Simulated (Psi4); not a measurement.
# DSD-PBEP86/def2-SVP (core potential, density fitting for correlation) run of HfN4H8 (SMILES N[Hf](N)(N)N)

Aim: the vertical ionisation energy of HfN4H8 at DSD-PBEP86/def2-SVP (core potential, density fitting for correlation), from 2 runs. 

The calculation is run with Psi4 1.11.

### Step 1. The system as given

The species is HfN4H8 (13 atoms), meant as a singlet with charge 0. SMILES: `N[Hf](N)(N)N`. Geometry: relaxed at PBE0-D4/def2-TZVP. This is one conformer, not always the lowest.

Bond lengths: N1–Hf2 2.048 Å, Hf2–N3 2.048 Å, Hf2–N4 2.048 Å, Hf2–N5 2.048 Å, N1–H6 1.010 Å, N1–H7 1.011 Å, N3–H8 1.011 Å, N3–H9 1.010 Å, N4–H10 1.010 Å, N4–H11 1.011 Å, N5–H12 1.010 Å, N5–H13 1.011 Å. Some angles: N1–Hf2–N3 108.5°, N1–Hf2–N4 109.9°, N1–Hf2–N5 109.9°, N3–Hf2–N4 110.0°, N3–Hf2–N5 110.0°, N4–Hf2–N5 108.5°, Hf2–N1–H6 127.0°, Hf2–N1–H7 124.3°, Hf2–N3–H8 124.3°, Hf2–N3–H9 127.0°.

### Step 2. The energy at DSD-PBEP86/def2-SVP (core potential, density fitting for correlation)

File h8hfn4.xyz:

```xyz
13
H8HfN4
N     -1.892290     0.539860    -0.567300
Hf     0.000170    -0.000190     0.000180
N     -0.092830    -1.827950     0.920030
N      1.218200    -0.104950    -1.643110
N      0.766900     1.394050     1.289870
H     -2.332080     1.439560    -0.439190
H     -2.571790    -0.096310    -0.961490
H     -0.819050    -2.103730     1.566890
H      0.512350    -2.620290     0.761180
H      0.933270    -0.115740    -2.611560
H      2.228090    -0.081500    -1.605960
H      0.882860     1.300200     2.288380
H      1.166170     2.276990     1.002090
```

File h8hfn4.py:

```python
import psi4

psi4.set_memory('2200 MB')
psi4.set_num_threads(1)
psi4.core.set_output_file('h8hfn4.out', False)

with open('h8hfn4.xyz') as f:
    atoms = ''.join(f.readlines()[2:])
m = psi4.geometry('0 1\n' + atoms + 'symmetry c1')

options = {'puream': True, 'e_convergence': 1e-09, 'd_convergence': 1e-08, 'scf_type': 'pk', 'dft_radial_points': 99, 'dft_spherical_points': 590, 'num_frozen_docc': 4}
psi4.set_options(options)

energy_value, wavefunction = psi4.energy('dsd-pbep86/def2-SVP', molecule=m, return_wfn=True)
print(f'total energy {energy_value:.8f} hartree = {energy_value * 27.211386:.5f} eV')
for k, v in sorted(psi4.core.scalar_variables().items()):
    print(f'{k:45s} {v:18.10f}')
```

Run with:

```console
python h8hfn4.py
```

h8hfn4.out:

```text
[...]
    !!!  WARNING: ECP capability is in beta. Please check occupations closely.  !!!
[...]
  Running in c1 symmetry.
[...]
  Nuclear repulsion =  208.064739135954852
[...]
  Multiplicity = 1
[...]
  Nalpha       = 24
  Nbeta        = 24
[...]
    Number of basis functions: 128
[...]
   @RKS iter   1:  -270.14047994947174   -1.11969e+00   8.51982e-03 DIIS/ADIIS
[...]
   @RKS iter  11:  -270.68503363805621   -5.74119e-12   5.78410e-09 DIIS
[...]
    Orbital Energies [Eh]
    ---------------------
    Doubly Occupied:
       1A    -15.075547     2A    -15.075502     3A    -15.075478
       4A    -15.075462     5A     -2.724376     6A     -1.465058
       7A     -1.464702     8A     -1.464694     9A     -0.977443
      10A     -0.963852    11A     -0.963844    12A     -0.963457
      13A     -0.566444    14A     -0.563565    15A     -0.560003
      16A     -0.559989    17A     -0.483599    18A     -0.452395
      19A     -0.451795    20A     -0.451768    21A     -0.350922
      22A     -0.334981    23A     -0.323254    24A     -0.323201
[...]
  @RKS Final Energy:  -270.68503363805621
   => Energetics <=
    Nuclear Repulsion Energy =            208.0647391359548521
    One-Electron Energy =                -796.5828183323189933
    Two-Electron Energy =                 328.3377467860029810
    DFT Exchange-Correlation Energy =     -10.5047012276950156
    Empirical Dispersion Energy =           0.0000000000000000
    VV10 Nonlocal Energy =                  0.0000000000000000
    Total Energy =                       -270.6850336380562112
[...]
 Multipole Moments:
 ------------------------------------------------------------------------------------
     Multipole            Electronic (a.u.)      Nuclear  (a.u.)        Total (a.u.)
 ------------------------------------------------------------------------------------
 L = 1.  Multiply by 2.5417464519 to convert [e a0] to [Debye]
 Dipole X            :          0.0085606           -0.0079493            0.0006113
 Dipole Y            :         -0.0179509            0.0152611           -0.0026898
 Dipole Z            :          0.0130898           -0.0115348            0.0015550
 Magnitude           :                                                    0.0031665
[...]
```

The script printed:

```text
total energy -271.17345286 hartree = -7379.00550 eV
CURRENT ENERGY                                   -271.1734528601
CURRENT REFERENCE ENERGY                         -270.6850336381
DD SOLVATION ENERGY                                 0.0000000000
DFT FUNCTIONAL TOTAL ENERGY                      -270.6850336381
DFT TOTAL ENERGY                                 -271.1734528601
DFT VV10 ENERGY                                     0.0000000000
DFT XC ENERGY                                     -10.5047012277
DOUBLE-HYBRID CORRECTION ENERGY                    -0.4884192221
DSD-PBEP86 DOUBLE-HYBRID CORRECTION ENERGY         -0.4884192221
DSD-PBEP86 TOTAL ENERGY                          -271.1734528601
GRID ELECTRONS ALPHA                               24.0000001929
GRID ELECTRONS BETA                                24.0000001929
GRID ELECTRONS TOTAL                               48.0000003858
NUCLEAR REPULSION ENERGY                          208.0647391360
ONE-ELECTRON ENERGY                              -796.5828183323
PCM POLARIZATION ENERGY                             0.0000000000
PE ENERGY                                           0.0000000000
SCF ITERATION ENERGY                             -270.6850336381
SCF ITERATIONS                                     11.0000000000
SCF TOTAL ENERGY                                 -270.6850336381
TWO-ELECTRON ENERGY                               328.3377467860
XC GRID RADIAL POINTS                              99.0000000000
XC GRID SPHERICAL POINTS                          590.0000000000
XC GRID TOTAL POINTS                           720946.0000000000
```

Wall time 23 s (1 thread of Intel Xeon 6975P-C (Granite Rapids), shared host); peak memory 0.93 GiB.

### Step 3. The doublet cation at the same level

File calc.inp:

```
memory 2200 mb

molecule {
  1 2
  N     -1.892290     0.539860    -0.567300
  Hf     0.000170    -0.000190     0.000180
  N     -0.092830    -1.827950     0.920030
  N      1.218200    -0.104950    -1.643110
  N      0.766900     1.394050     1.289870
  H     -2.332080     1.439560    -0.439190
  H     -2.571790    -0.096310    -0.961490
  H     -0.819050    -2.103730     1.566890
  H      0.512350    -2.620290     0.761180
  H      0.933270    -0.115740    -2.611560
  H      2.228090    -0.081500    -1.605960
  H      0.882860     1.300200     2.288380
  H      1.166170     2.276990     1.002090
  symmetry c1
}

set {
  reference uks
  puream true
  e_convergence 1e-09
  d_convergence 1e-08
  scf_type pk
  dft_radial_points 99
  dft_spherical_points 590
  num_frozen_docc 4
  maxiter 100
}

E, wfn = energy('dsd-pbep86/def2-SVP', return_wfn=True)
```

Run with:

```console
psi4 -i calc.inp -o calc.out -n 1
```

calc.out:

```text
[...]
    !!!  WARNING: ECP capability is in beta. Please check occupations closely.  !!!
[...]
  Running in c1 symmetry.
[...]
  Nuclear repulsion =  208.064739135954852
[...]
  Multiplicity = 2
[...]
  Nalpha       = 24
  Nbeta        = 23
[...]
    Number of basis functions: 128
[...]
   @UKS iter   1:  -269.94023784947200   -9.19451e-01   7.45939e-03 ADIIS/DIIS
[...]
   @UKS iter  20:  -270.38035277170349   -1.05445e-10   8.53613e-09 DIIS
[...]
   @S^2 Observed:                7.579340110E-01
[...]
    Orbital Energies [Eh]
    ---------------------
    Alpha Occupied:
       1A    -15.456333     2A    -15.250270     3A    -15.243892
       4A    -15.243273     5A     -2.926482     6A     -1.678658
       7A     -1.665142     8A     -1.662459     9A     -1.349619
      10A     -1.140157    11A     -1.129676    12A     -1.126203
      13A     -0.906418    14A     -0.809341    15A     -0.768818
      16A     -0.729114    17A     -0.724798    18A     -0.719963
      19A     -0.644841    20A     -0.623959    21A     -0.620730
      22A     -0.512485    23A     -0.501227    24A     -0.486164
    Alpha Virtual:
      25A     -0.121645    26A     -0.096961    27A     -0.088212
[...]
  @UKS Final Energy:  -270.38035277170349
   => Energetics <=
    Nuclear Repulsion Energy =            208.0647391359548521
    One-Electron Energy =                -786.5851957920443738
    Two-Electron Energy =                 318.5530335018221990
    DFT Exchange-Correlation Energy =     -10.4129296174361539
    Empirical Dispersion Energy =           0.0000000000000000
    VV10 Nonlocal Energy =                  0.0000000000000000
    Total Energy =                       -270.3803527717034854
  UHF NO Occupations:
  HONO-2 :   22  A 1.9987144
  HONO-1 :   23  A 1.9982079
[...]
 Multipole Moments:
 ------------------------------------------------------------------------------------
     Multipole            Electronic (a.u.)      Nuclear  (a.u.)        Total (a.u.)
 ------------------------------------------------------------------------------------
 L = 1.  Multiply by 2.5417464519 to convert [e a0] to [Debye]
 Dipole X            :          1.4809704           -0.0079493            1.4730211
 Dipole Y            :         -0.1089245            0.0152611           -0.0936634
 Dipole Z            :         -1.8977046           -0.0115348           -1.9092394
 Magnitude           :                                                    2.4132466
[...]
```

Run time: 54 s. Hardware: 1 thread of Intel Xeon 6975P-C (Granite Rapids), shared host; peak memory 0.94 GiB.

### Step 4. Results

Level: DSD-PBEP86/def2-SVP (core potential, density fitting for correlation), 4 core orbitals frozen.

```
                                                                quantity          value
                                            singlet HfN4H8: total energy  -271.17345 Eh
                       singlet HfN4H8: HOMO energy (SCF part's orbitals)       -8.79 eV
                       singlet HfN4H8: LUMO energy (SCF part's orbitals)        1.70 eV
                     singlet HfN4H8: HOMO–LUMO gap (SCF part's orbitals)       10.50 eV
                                            doublet cation: total energy  -270.84867 Eh
doublet cation: HOMO energy (SCF part's orbitals) (highest over α and β)      -13.18 eV
 doublet cation: LUMO energy (SCF part's orbitals) (lowest over α and β)       -7.93 eV
                                                    doublet cation: ⟨S²⟩          0.758
                      vertical ionisation energy (to the doublet cation)       8.838 eV
```

Removing an electron at fixed nuclei costs 8.84 eV (204 kcal/mol). −ε(HOMO) before ionisation, 8.79 eV, is 0.04 eV below this ionisation energy.
